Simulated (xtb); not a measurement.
# CH7GeSSi (SMILES [SiH3][C](S)[GeH3]) at GFN1-xTB, part 2 of 2

xtb 6.7.1.

## 3. The distorted shape

The input, coord:

```
$coord angs
    -1.9692000     0.7079140     0.4140920  Si
    -1.0517300    -0.8819060     0.7649420  C
    -1.9575500    -2.1285960     1.5574620  S
     0.8562600    -1.1330460     0.6440220  Ge
    -3.2466900     0.3733240    -0.2199780  H
    -2.2371000     1.4500240     1.6534720  H
    -0.4185900     2.1176200    -1.1819500  H
    -1.0000600    -3.0705660     1.5976620  H
     1.5474800    -0.9455860     1.9671320  H
     1.4577000    -0.1951660    -0.3470480  H
     1.1278800    -2.5593660     0.2437020  H
$end
```

Command:

```console
$ xtb --grad --gfn 1 --uhf 1 -- coord > coord.out 2> xtb.err
```

Output:

```text
* xtb version 6.7.1
   ID    Z sym.   atoms
    1   14 Si     1
    2    6 C      2
    3   16 S      3
    4   32 Ge     4
    5    1 H      5-11

           -------------------------------------------------
          |                Calculation Setup                |
           -------------------------------------------------

          program call               : xtb --grad --gfn 1 --uhf 1 -- coord
          coordinate file            : coord
          omp threads                :                     1

molecular fragmentation (1/2 indicates fragments):
11111121111
# atoms in fragment 1/2:    10     1
 fragment masses (1/2) :      150.84        1.01
CMA distance (Bohr)    :   6.946
constraining FC (au)   :  0.0500

           -------------------------------------------------
          |                 G F N 1 - x T B                 |
           -------------------------------------------------

      * Hamiltonian:
        H0-scaling (s, p, d)           1.850000    2.250000    2.000000
        zeta-weighting                 0.000000
      * Dispersion:
        s8                             2.400000
        a1                             0.630000
        a2                             5.000000
        s9                             0.000000
      * Repulsion:
        kExp                           1.500000
        rExp                           1.000000
      * Coulomb:
        alpha                          2.000000
        third order                    atomic
        anisotropic                    false
      * Halogen bond correction:
        rad-scale                      1.300000
        damping                        0.440000

          ...................................................
          :                      SETUP                      :
          :.................................................:
          :  # basis functions                  48          :
          :  # atomic orbitals                  45          :
          :  # shells                           25          :
          :  # electrons                        25          :
          :  # halogen bonds                     0          :
          :  max. iterations                   250          :
          :  Hamiltonian                  GFN1-xTB          :
          :  restarted?                      false          :
          :  GBSA solvation                  false          :
          :  PC potential                    false          :
          :  electronic temp.          300.0000000     K    :
          :  accuracy                    1.0000000          :
          :  -> integral cutoff          0.2500000E+02      :
          :  -> integral neglect         0.1000000E-07      :
          :  -> SCF convergence          0.1000000E-05 Eh   :
          :  -> wf. convergence          0.2000000E-04 e    :
          :  Broyden damping             0.4000000          :
          :  net charge                          0          :
          :  unpaired electrons                  1          :
          ...................................................

 iter      E             dE          RMSdq      gap      omega  full diag
   1    -12.8530197 -0.128530E+02  0.608E+00    0.58       0.0  T
   2    -12.9773490 -0.124329E+00  0.338E+00    2.40       1.0  T
   3    -12.9768456  0.503334E-03  0.209E+00    1.70       1.0  T
   4    -13.0065012 -0.296556E-01  0.880E-01    1.83       1.0  T
   5    -13.0244081 -0.179069E-01  0.219E-01    1.91       1.0  T
   6    -13.0252626 -0.854512E-03  0.791E-02    1.94       1.0  T
   7    -13.0252833 -0.207253E-04  0.285E-02    1.92       1.1  T
   8    -13.0252829  0.433689E-06  0.115E-02    1.93       2.6  T
   9    -13.0252838 -0.878442E-06  0.587E-03    1.93       5.1  T
  10    -13.0252843 -0.499089E-06  0.182E-03    1.93      16.6  T
  11    -13.0252843 -0.379547E-07  0.327E-04    1.93      92.2  T
  12    -13.0252843 -0.973497E-10  0.770E-05    1.93     391.4  T
  13    -13.0252843 -0.819842E-10  0.296E-05    1.93    1018.4  T

   *** convergence criteria satisfied after 13 iterations ***

         #    Occupation            Energy/Eh            Energy/eV
      -------------------------------------------------------------
         1        2.0000           -0.9070211             -24.6813
       ...           ...                  ...                  ...
         7        2.0000           -0.4955976             -13.4859
         8        2.0000           -0.4769761             -12.9792
         9        2.0000           -0.4655127             -12.6672
        10        2.0000           -0.4649798             -12.6527
        11        2.0000           -0.4401763             -11.9778
        12        2.0000           -0.4071356             -11.0787
        13        1.0000           -0.3649174              -9.9299 (HOMO)
        14                         -0.2940554              -8.0017 (LUMO)
        15                         -0.2203068              -5.9949
        16                         -0.2080743              -5.6620
        17                         -0.2040740              -5.5531
        18                         -0.1871798              -5.0934
       ...                                ...                  ...
        45                          1.4119909              38.4222
      -------------------------------------------------------------
                  HL-Gap            0.0708620 Eh            1.9283 eV
             Fermi-level           -0.3577564 Eh           -9.7350 eV

 SCC (total)                   0 d,  0 h,  0 min,  0.018 sec
 SCC setup                      ...        0 min,  0.000 sec (  0.663%)
 Dispersion                     ...        0 min,  0.000 sec (  0.267%)
 classical contributions        ...        0 min,  0.000 sec (  0.060%)
 integral evaluation            ...        0 min,  0.004 sec ( 20.423%)
 iterations                     ...        0 min,  0.007 sec ( 37.617%)
 molecular gradient             ...        0 min,  0.007 sec ( 39.501%)
 printout                       ...        0 min,  0.000 sec (  1.374%)

         :::::::::::::::::::::::::::::::::::::::::::::::::::::
         ::                     SUMMARY                     ::
         :::::::::::::::::::::::::::::::::::::::::::::::::::::
         :: total energy             -12.944627876814 Eh    ::
         :: gradient norm              0.059952574497 Eh/a0 ::
         :: HOMO-LUMO gap              1.928252058027 eV    ::
         ::.................................................::
         :: SCC energy               -13.025284322230 Eh    ::
         :: -> electrostatic           0.021466221010 Eh    ::
         :: repulsion energy           0.085584435614 Eh    ::
         :: dispersion energy         -0.004927990199 Eh    ::
         :: halogen bond corr.         0.000000000000 Eh    ::
         :: add. restraining           0.000000000000 Eh    ::
         :: total charge               0.000000000000 e     ::
         :::::::::::::::::::::::::::::::::::::::::::::::::::::

           -------------------------------------------------
          |                Property Printout                |
           -------------------------------------------------

    * Orbital Energies and Occupations

         #    Occupation            Energy/Eh            Energy/eV
      -------------------------------------------------------------
         1        2.0000           -0.9070211             -24.6813
         2        2.0000           -0.6458848             -17.5754
         3        2.0000           -0.6326789             -17.2161
         4        2.0000           -0.5771889             -15.7061
         5        2.0000           -0.5521345             -15.0243
         6        2.0000           -0.4965083             -13.5107
         7        2.0000           -0.4955976             -13.4859
         8        2.0000           -0.4769761             -12.9792
         9        2.0000           -0.4655127             -12.6672
        10        2.0000           -0.4649798             -12.6527
        11        2.0000           -0.4401763             -11.9778
        12        2.0000           -0.4071356             -11.0787
        13        1.0000           -0.3649174              -9.9299 (HOMO)
        14                         -0.2940554              -8.0017 (LUMO)
        15                         -0.2203068              -5.9949
        16                         -0.2080743              -5.6620
        17                         -0.2040740              -5.5531
        18                         -0.1871798              -5.0934
        19                         -0.1676628              -4.5623
        20                         -0.1633504              -4.4450
        21                         -0.1386748              -3.7735
        22                         -0.1284249              -3.4946
        23                         -0.1122947              -3.0557
        24                         -0.0966539              -2.6301
       ...                                ...                  ...
        45                          1.4119909              38.4222
      -------------------------------------------------------------
                  HL-Gap            0.0708620 Eh            1.9283 eV
             Fermi-level           -0.3577564 Eh           -9.7350 eV

  Mulliken/CM5 charges         n(s)   n(p)   n(d)
     1      0.31695  0.10478   1.375  1.717  0.591
     2     -0.10014 -0.04427   1.166  2.934  0.000
     3     -0.04755 -0.12479   1.926  4.099  0.023
     4      0.06507 -0.14033   1.368  2.151  0.417
     5     -0.04776  0.03720   1.048  0.000  0.000
     6     -0.04195  0.04184   1.042  0.000  0.000
     7     -0.14541 -0.14054   1.145  0.000  0.000
     8      0.15054  0.21977   0.849  0.000  0.000
     9     -0.04948  0.01508   1.049  0.000  0.000
    10     -0.03892  0.02800   1.039  0.000  0.000
    11     -0.06134  0.00326   1.061  0.000  0.000

Wiberg/Mayer (AO) data.
largest (>0.10) Wiberg bond orders for each atom

 ---------------------------------------------------------------------------
     #   Z sym  total        # sym  WBO       # sym  WBO       # sym  WBO
 ---------------------------------------------------------------------------
     1  14      4.015 --     2      1.200     5      0.905     6      0.896
                             7      0.691     4      0.182     3      0.112
     2   6      3.629 --     3      1.263     1      1.200     4      0.989
     3  16      2.466 --     2      1.263     8      0.946     1      0.112
                             4      0.107
     4  32      4.236 --     2      0.989    10      0.918    11      0.914
                             9      0.912     1      0.182     7      0.177
                             3      0.107
     5   1      0.998 --     1      0.905
     6   1      0.999 --     1      0.896
     7   1      0.975 --     1      0.691     4      0.177
     8   1      0.989 --     3      0.946
     9   1      0.995 --     4      0.912
    10   1      1.000 --     4      0.918
    11   1      0.994 --     4      0.914
 ---------------------------------------------------------------------------

Topologies differ in total number of bonds
Writing topology from bond orders to xtbtopo.mol

 dipole moment from electron density (au)
     X       Y       Z
  -0.8141  -0.9927   0.9167  total (Debye):    4.010

           -------------------------------------------------
          | TOTAL ENERGY              -12.944627876814 Eh   |
          | GRADIENT NORM               0.059952574497 Eh/α |
          | HOMO-LUMO GAP               1.928252058027 eV   |
           -------------------------------------------------

------------------------------------------------------------------------
------------------------------------------------------------------------
 total:
 * wall-time:     0 d,  0 h,  0 min,  0.028 sec
 *  cpu-time:     0 d,  0 h,  0 min,  0.027 sec
 * ratio c/w:     0.950 speedup
 SCF:
 * wall-time:     0 d,  0 h,  0 min,  0.018 sec
 *  cpu-time:     0 d,  0 h,  0 min,  0.018 sec
 * ratio c/w:     0.992 speedup
```

Standard error:

```text
normal termination of xtb
```

Wall time 0.042 s (1 thread of Arm Neoverse N1, shared host).

## 4. Results

The summary covers parts 1 to 2.

At GFN1-xTB:

```
                                                          quantity          value
                                         first shape: total energy   -13.04911 Eh
                                        first shape: dipole moment         1.64 D
                          first shape: HOMO energy (partly filled)       -9.93 eV
                                          first shape: LUMO energy       -6.35 eV
                                    first shape: dispersion energy  -12.02 kJ/mol
                             first shape: largest force on an atom     0.585 eV/Å
                                     distorted shape: total energy   -12.94463 Eh
                                    distorted shape: dipole moment         4.01 D
                      distorted shape: HOMO energy (partly filled)       -9.93 eV
                                      distorted shape: LUMO energy       -8.00 eV
                                distorted shape: dispersion energy  -12.94 kJ/mol
                         distorted shape: largest force on an atom     2.479 eV/Å
energy change with the Si1–H7 bond stretched from 1.463 to 2.634 Å       2.843 eV
```

**Reading.** With the Si1–H7 bond stretched from 1.463 to 2.634 Å the energy rises by 2.84 eV (66 kcal/mol). The first shape isn't relaxed at this level, so the change isn't measured from a minimum. The largest force (first shape) is 0.58 eV/Å: the shape isn't a stationary point for this species at this level.
